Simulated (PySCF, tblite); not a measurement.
# C₅H₁₅AsGe: geometry, infrared bands and NMR shifts

Aim: predict the infrared bands and NMR shifts of C₅H₁₅AsGe (`CCC[CH2][GeH2][AsH]C`).

Computed with tblite 0.8.0 and PySCF 2.14.0, with density-fitted response routines of our own, on a single molecule in the gas phase. Atoms are numbered from 0 throughout.

## 1. The starting structure

22 atoms, charge 0, multiplicity 1; geometry from: force field or distance geometry start.

Bonds of the start (Å): C0–C1 1.53, C1–C2 1.55, C2–C3 1.53, C3–Ge4 1.95, Ge4–As5 2.39, As5–C6 1.97, C0–H7 1.11, C0–H8 1.11, C0–H9 1.11, C1–H10 1.10, C1–H11 1.11, C2–H12 1.11, C2–H13 1.11, C3–H14 1.10, C3–H15 1.10, Ge4–H16 1.55, Ge4–H17 1.55, As5–H18 1.57, C6–H19 1.10, C6–H20 1.11, C6–H21 1.11.

## 2. Optimising the geometry with GFN2-xTB

What the job is given:

```
{"job": {"kind": "relax", "xc": "GFN2-xTB", "basis": "xTB"}, "charge": 0, "multiplicity": 1}
C     -3.407400    -0.146600     0.978200
C     -2.624500    -0.102900    -0.331700
C     -1.103900    -0.183500    -0.047200
C     -0.319800    -0.132600    -1.364600
Ge     1.591600    -0.258200    -0.985500
As     2.282900     1.646900     0.289800
C      4.037300     0.845900     0.706400
H     -3.208100    -1.083100     1.533000
H     -4.496600    -0.093200     0.753200
H     -3.148500     0.719400     1.626500
H     -2.861200     0.832300    -0.865000
H     -2.932000    -0.969900    -0.954900
H     -0.885100    -1.121700     0.501100
H     -0.808300     0.678900     0.584900
H     -0.609800    -0.986500    -2.002100
H     -0.522100     0.810000    -1.885200
H      2.371400    -0.277300    -2.329900
H      1.886600    -1.560200    -0.199600
H      1.641300     1.093900     1.609100
H      4.659900     0.803400    -0.204100
H      4.549200     1.469600     1.475600
H      3.896700    -0.180400     1.111200
```

On the command line:

```sh
$ OMP_NUM_THREADS=1 python probes_run.py task.json out
```

One launch serves the whole session: the jobs run in the order shown.

The log of the run:

```text
step      E/eV     max force
  0    -615.96245    0.765
  1    -616.04853    0.471
  2    -616.10315    0.316
  3    -616.11410    0.280
  4    -616.12732    0.225
  5    -616.13459    0.282
  6    -616.14450    0.293
  7    -616.14871    0.172
  8    -616.15138    0.132
  9    -616.15338    0.132
 10    -616.15537    0.088
 11    -616.15695    0.092
 12    -616.15834    0.084
 13    -616.15971    0.088
 14    -616.16106    0.079
 15    -616.16216    0.054
 16    -616.16302    0.058
 17    -616.16377    0.064
 18    -616.16454    0.076
 19    -616.16539    0.093
 20    -616.16636    0.081
 21    -616.16743    0.078
 22    -616.16843    0.079
 23    -616.16917    0.064
 24    -616.16964    0.047
 25    -616.16994    0.035
 26    -616.17018    0.038
 27    -616.17040    0.046
 28    -616.17062    0.050
 29    -616.17083    0.033
 30    -616.17099    0.024
 31    -616.17110    0.027
 32    -616.17121    0.038
 33    -616.17131    0.034
 34    -616.17140    0.024
 35    -616.17148    0.021
 36    -616.17155    0.018
 37    -616.17164    0.029
 38    -616.17177    0.032
 39    -616.17191    0.027
 40    -616.17204    0.024
 41    -616.17214    0.022
 42    -616.17226    0.029
 43    -616.17241    0.037
 44    -616.17260    0.039
 45    -616.17279    0.030
 46    -616.17299    0.031
 47    -616.17322    0.037
 48    -616.17348    0.039
 49    -616.17371    0.038
 50    -616.17389    0.025
 51    -616.17401    0.022
 52    -616.17412    0.024
 53    -616.17422    0.028
 54    -616.17432    0.025
 55    -616.17439    0.016
 56    -616.17445    0.020
 57    -616.17451    0.025
 58    -616.17461    0.029
 59    -616.17472    0.027
 60    -616.17483    0.019
 61    -616.17490    0.018
 62    -616.17496    0.023
 63    -616.17504    0.030
 64    -616.17515    0.029
 65    -616.17528    0.027
 66    -616.17541    0.023
 67    -616.17553    0.026
 68    -616.17564    0.027
 69    -616.17574    0.023
 70    -616.17583    0.021
 71    -616.17592    0.026
 72    -616.17604    0.034
 73    -616.17623    0.050
 74    -616.17656    0.058
 75    -616.17680    0.037
 76    -616.17701    0.039
 77    -616.17718    0.040
 78    -616.17734    0.038
 79    -616.17747    0.057
 80    -616.17760    0.026
 81    -616.17774    0.022
 82    -616.17785    0.040
 83    -616.17803    0.049
 84    -616.17817    0.033
 85    -616.17829    0.022
 86    -616.17838    0.024
 87    -616.17850    0.039
 88    -616.17865    0.046
 89    -616.17882    0.036
 90    -616.17896    0.024
 91    -616.17906    0.025
 92    -616.17914    0.033
 93    -616.17919    0.032
 94    -616.17927    0.014
 95    -616.17933    0.014
 96    -616.17938    0.016
 97    -616.17946    0.024
 98    -616.17960    0.033
 99    -616.17980    0.035
100    -616.18002    0.026
101    -616.18021    0.028
102    -616.18037    0.027
103    -616.18055    0.027
104    -616.18075    0.031
105    -616.18093    0.036
106    -616.18112    0.038
107    -616.18132    0.035
108    -616.18154    0.029
109    -616.18174    0.025
110    -616.18186    0.021
111    -616.18195    0.018
112    -616.18204    0.022
113    -616.18215    0.018
114    -616.18223    0.015
115    -616.18227    0.027
116    -616.18232    0.015
117    -616.18236    0.013
118    -616.18241    0.013
119    -616.18244    0.012
120    -616.18247    0.012
121    -616.18250    0.010
```

Step by step: (not every step is listed)

```csv
step,energy from step 0 (eV),largest force (eV/Å)
0,0.0000,0.7647
1,-0.0861,0.4705
2,-0.1407,0.3160
3,-0.1517,0.2797
4,-0.1649,0.2248
5,-0.1721,0.2821
6,-0.1821,0.2930
7,-0.1863,0.1716
8,-0.1889,0.1323
18,-0.2021,0.0758
28,-0.2082,0.0505
38,-0.2093,0.0321
48,-0.2110,0.0392
58,-0.2122,0.0292
68,-0.2132,0.0271
78,-0.2149,0.0384
88,-0.2162,0.0465
98,-0.2172,0.0332
108,-0.2191,0.0291
116,-0.2199,0.0150
117,-0.2199,0.0132
118,-0.2200,0.0127
119,-0.2200,0.0122
120,-0.2200,0.0116
121,-0.2201,0.0095
```

Close pairs (by a distance rule), those that changed most:

```csv
bond,before (Å),after (Å),change (Å)
As5–H18,1.568,1.509,-0.059
C3–Ge4,1.953,1.988,+0.036
Ge4–H16,1.554,1.524,-0.030
C0–H8,1.113,1.088,-0.026
C6–H20,1.115,1.090,-0.025
C0–H9,1.112,1.088,-0.024
C6–H21,1.112,1.088,-0.024
Ge4–H17,1.549,1.526,-0.023
```

The next job starts from the end point, and lists it.

## 3. Vibrational analysis with GFN2-xTB

What the job is given:

```
{"job": {"kind": "ir", "xc": "GFN2-xTB", "basis": "xTB"}, "charge": 0, "multiplicity": 1}
C     -3.471054    -0.023792     0.960699
C     -2.673086    -0.137926    -0.332176
C     -1.169254    -0.137240    -0.072959
C     -0.353257    -0.248084    -1.353682
Ge     1.594125    -0.249093    -0.952091
As     2.223984     1.454039     0.623394
C      4.127804     0.929729     0.732414
H     -3.251546    -0.862005     1.618610
H     -4.538763    -0.020036     0.754066
H     -3.217410     0.895859     1.483623
H     -2.924989     0.696765    -0.991155
H     -2.947959    -1.061126    -0.848627
H     -0.918563    -0.971681     0.589685
H     -0.894065     0.790030     0.446808
H     -0.625770    -1.156499    -1.892116
H     -0.584522     0.595586    -2.007335
H      2.348770    -0.141334    -2.272032
H      1.979014    -1.656178    -0.505130
H      1.791112     0.577038     1.772352
H      4.653049     1.308907    -0.143078
H      4.586998     1.371374     1.616604
H      4.254973    -0.150052     0.771274
```

The log of the run:

```text
mode    cm-1     km/mol
  1      26.0      0.08
  2      31.2      0.99
  3      58.0      0.11
  4      93.9      0.14
  5     115.8      0.06
  6     124.6      0.88
  7     142.1      0.44
  8     168.1      1.61
  9     232.8      0.08
 10     251.0      1.05
 11     265.3      3.92
 12     324.7     27.60
 13     386.5      3.02
 14     554.2      5.34
 15     561.9     34.06
 16     615.5    188.32
 17     644.9    220.98
 18     663.7      8.42
 19     688.9     37.59
 20     738.3    126.73
 21     792.4     12.88
 22     824.9     12.03
 23     866.4    350.38
 24     895.4     68.31
 25     898.4     38.54
 26     936.6     10.22
 27    1015.5     17.61
 28    1069.0      2.11
 29    1098.8      6.90
 30    1110.7      3.44
 31    1201.0      7.55
 32    1211.6      2.56
 33    1266.2      0.43
 34    1288.5      0.24
 35    1308.2      0.99
 36    1315.7      3.05
 37    1367.7      0.95
 38    1415.7      1.61
 39    1458.5      0.64
 40    1464.6      3.94
 41    1466.3      0.19
 42    1484.1      0.75
 43    1497.7      0.26
 44    1504.1      2.87
 45    1507.1      1.61
 46    1785.6    431.78
 47    1850.6     16.33
 48    1873.4   1310.03
 49    2892.7     58.28
 50    2938.3     30.06
 51    2948.0     48.13
 52    2962.7     57.77
 53    2967.4     32.43
 54    2977.0     51.38
 55    2981.7     47.43
 56    2993.7     34.47
 57    2995.9     13.63
 58    3029.8     54.97
 59    3032.6     54.88
 60    3037.7     32.60
```

The strongest bands and the atoms that carry them (share of the mass-weighted mode):

```csv
cm⁻¹,km/mol,atoms
616,188.3,"H17 42 %, H16 20 %, C3 18 %, H14 11 %"
645,221.0,"C3 38 %, H18 22 %"
738,126.7,"H14 21 %, H15 20 %, H12 14 %, H13 14 %"
866,350.4,"H16 48 %, H17 47 %"
895,68.3,"H18 29 %, H19 25 %, C6 14 %, H21 13 %"
1786,431.8,"H17 61 %, H16 38 %"
1873,1310.0,"H18 43 %, H16 33 %, H17 22 %"
2893,58.3,H13 89 %
```

## 4. Nuclear shieldings: PBE0/pcSseg-1

The job, as its differences from that of step 3:

```diff
@@ -1,2 +1,2 @@
-{"job": {"kind": "ir", "xc": "GFN2-xTB", "basis": "xTB"}, "charge": 0, "multiplicity": 1}
+{"job": {"kind": "nmr", "xc": "PBE0", "basis": "pcSseg-1"}, "charge": 0, "multiplicity": 1}
 C     -3.471054    -0.023792     0.960699
```

Level: GIAO PBE0/pcSseg-1 NMR shielding, non-relativistic, gas phase.

The log of the run:

```text
coarse grid: 77728 points
cycle   1  E = -4511.0846440745  dE = -1.199e+00  |g| = 1.143e+00  |ddm| = 4.162e+00
cycle   2  E = -4511.0459775775  dE =  3.867e-02  |g| = 1.080e+00  |ddm| = 1.136e+00
cycle   3  E = -4511.1822829329  dE = -1.363e-01  |g| = 1.537e-01  |ddm| = 7.892e-01
cycle   4  E = -4511.1866669816  dE = -4.384e-03  |g| = 3.811e-02  |ddm| = 1.687e-01
cycle   5  E = -4511.1869771714  dE = -3.102e-04  |g| = 5.749e-03  |ddm| = 3.701e-02
cycle   6  E = -4511.1869845753  dE = -7.404e-06  |g| = 1.590e-03  |ddm| = 6.734e-03
final grid: 162736 points
cycle   7  E = -4511.1869508287  dE =  1.422e-08  |g| = 1.753e-03  |ddm| = 4.152e-03
cycle   8  E = -4511.1869505496  dE =  2.791e-07  |g| = 2.069e-03  |ddm| = 3.477e-03
cycle   9  E = -4511.1869516430  dE = -1.093e-06  |g| = 1.375e-04  |ddm| = 1.804e-03
cycle  10  E = -4511.1869516465  dE = -3.552e-09  |g| = 2.375e-05  |ddm| = 1.500e-04
cycle  11  E = -4511.1869516466  dE = -7.458e-11  |g| = 3.479e-06  |ddm| = 2.078e-05
converged SCF energy = -4511.1869516466

GIAO shielding tensors (ppm)
atom      isotropic    diamagn.    paramagn.     s11        s22        s33       span
  0 C      169.825     244.948     -75.123    157.919    163.705    187.851     29.932
  1 C      154.306     247.091     -92.785    138.780    150.860    173.276     34.497
  2 C      151.310     251.671    -100.361    133.844    144.895    175.193     41.349
  3 C      167.772     252.307     -84.535    154.370    167.916    181.029     26.659
  4 Ge    1476.070    2756.057   -1279.987   1333.845   1457.320   1637.046    303.201
  5 As    1797.271    2878.645   -1081.374   1651.962   1713.923   2025.929    373.967
  6 C      186.789     245.606     -58.817    179.161    185.511    195.694     16.533
  7 H       30.794      29.235       1.559     26.604     29.270     36.507      9.903
  8 H       30.489      25.934       4.555     25.629     27.464     38.374     12.745
  9 H       30.811      29.426       1.385     26.383     29.795     36.255      9.872
 10 H       30.394      31.169      -0.775     25.631     30.645     34.904      9.274
 11 H       30.382      30.996      -0.614     25.417     30.525     35.204      9.788
 12 H       30.400      35.408      -5.008     25.079     32.364     33.756      8.678
 13 H       30.538      35.632      -5.094     23.503     32.280     35.831     12.328
 14 H       30.683      32.927      -2.244     24.962     29.877     37.211     12.249
 15 H       30.635      33.058      -2.423     25.426     30.254     36.227     10.801
 16 H       27.516      30.332      -2.816     20.334     22.945     39.269     18.935
 17 H       27.344      30.897      -3.553     20.593     22.799     38.640     18.048
 18 H       28.880      32.253      -3.373     21.156     25.931     39.552     18.396
 19 H       31.017      27.905       3.111     25.277     27.983     39.789     14.512
 20 H       30.631      26.940       3.691     24.157     27.033     40.702     16.546
 21 H       30.321      29.145       1.177     23.123     29.280     38.560     15.437
```

It took 69 s on 1 thread of Arm Neoverse V1, shared host; peak memory 1.1 GiB.

The references, computed at this level on geometries of the same kind, shield at (ppm): 1H TMS 31.72, 13C TMS 186.9, 73Ge GeMe4 1331, 75As AsH3 1989. Their shielding less the atom's gives the shift. The references are single molecules in the gas phase. Shifts against hydride references such as AlH4− lie on their own scale. Atoms listed in one row are averaged.

```csv
atoms,environment,σ (ppm),δ (ppm)
C2,sp3 CH2,151.3,35.6
C1,sp3 CH2,154.3,32.6
C3,sp3 CH2 bonded to Ge,167.8,19.2
C0,methyl carbon,169.8,17.1
C6,methyl carbon bonded to As,186.8,0.1
"H16, H17","hydrogen on a germanium bonded to C, As",27.43,4.29
H18,"hydrogen on an arsenic bonded to C, Ge",28.88,2.84
"H10, H11",hydrogen on an sp3 CH2,30.39,1.33
"H12, H13",hydrogen on an sp3 CH2,30.47,1.25
"H19, H20, H21",hydrogen on a methyl carbon bonded to As,30.66,1.06
"H14, H15",hydrogen on an sp3 CH2 bonded to Ge,30.66,1.06
"H7, H8, H9",hydrogen on a methyl carbon,30.70,1.02
Ge4,"germanium bonded to C, As, 2 H",1476,-145
As5,"arsenic bonded to C, Ge, H",1797,191
```

Charges from the same density, by scheme (e):

```csv
atoms,Mulliken,IAO,Hirshfeld,ESP fit
C0,-0.26,-0.42,-0.12,-0.36
C1,-0.26,-0.24,-0.06,0.16
C2,-0.28,-0.24,-0.07,0.28
C3,-0.47,-0.48,-0.15,-0.59
Ge4,0.32,0.41,0.25,0.47
As5,-0.20,0.12,0.08,-0.24
C6,-0.42,-0.60,-0.17,-0.06
```

Mayer bond orders: C0–C1 1.06, C1–C2 1.03, C2–C3 1.02, C3–Ge4 0.95, Ge4–As5 0.96, As5–C6 1.02.

## 5. Summary of results

| quantity | value |
| --- | --- |
| strongest single infrared mode (GFN2-xTB) | 1873 cm⁻¹, 1310 km/mol |
| zero-point energy (GFN2-xTB) | 111.8 kcal/mol |
| 13C shifts against TMS (PBE0/pcSseg-1) | 35.6, 32.6, 19.2, 17.1, 0.1 ppm |
| 1H shifts against TMS (PBE0/pcSseg-1, means over atoms taken as alike) | 4.29, 2.84, 1.33, 1.25, 1.06, 1.06, 1.02 ppm |
| 73Ge shifts against GeMe4 (PBE0/pcSseg-1) | -145 ppm |
| 75As shifts against AsH3 (PBE0/pcSseg-1) | 191 ppm |

**Reading.** Over 121 steps the energy fell by 0.220 eV; of the close pairs, As5–H18 changed most, 1.568 to 1.509 Å. No mode is imaginary among the 60: a minimum at this level. The strongest single mode, at 1873 cm⁻¹, moves mainly H18 and H16. Unscaled tight-binding wavenumbers are off by several per cent, some by more. Its intensities can rank the bands wrongly. At PBE0/pcSseg-1: Shielding is most anisotropic at As5 (span 374 ppm, paramagnetic term -1081 ppm). Spin-orbit coupling is left out, which matters for shieldings and couplings at and beside the heavy atoms.
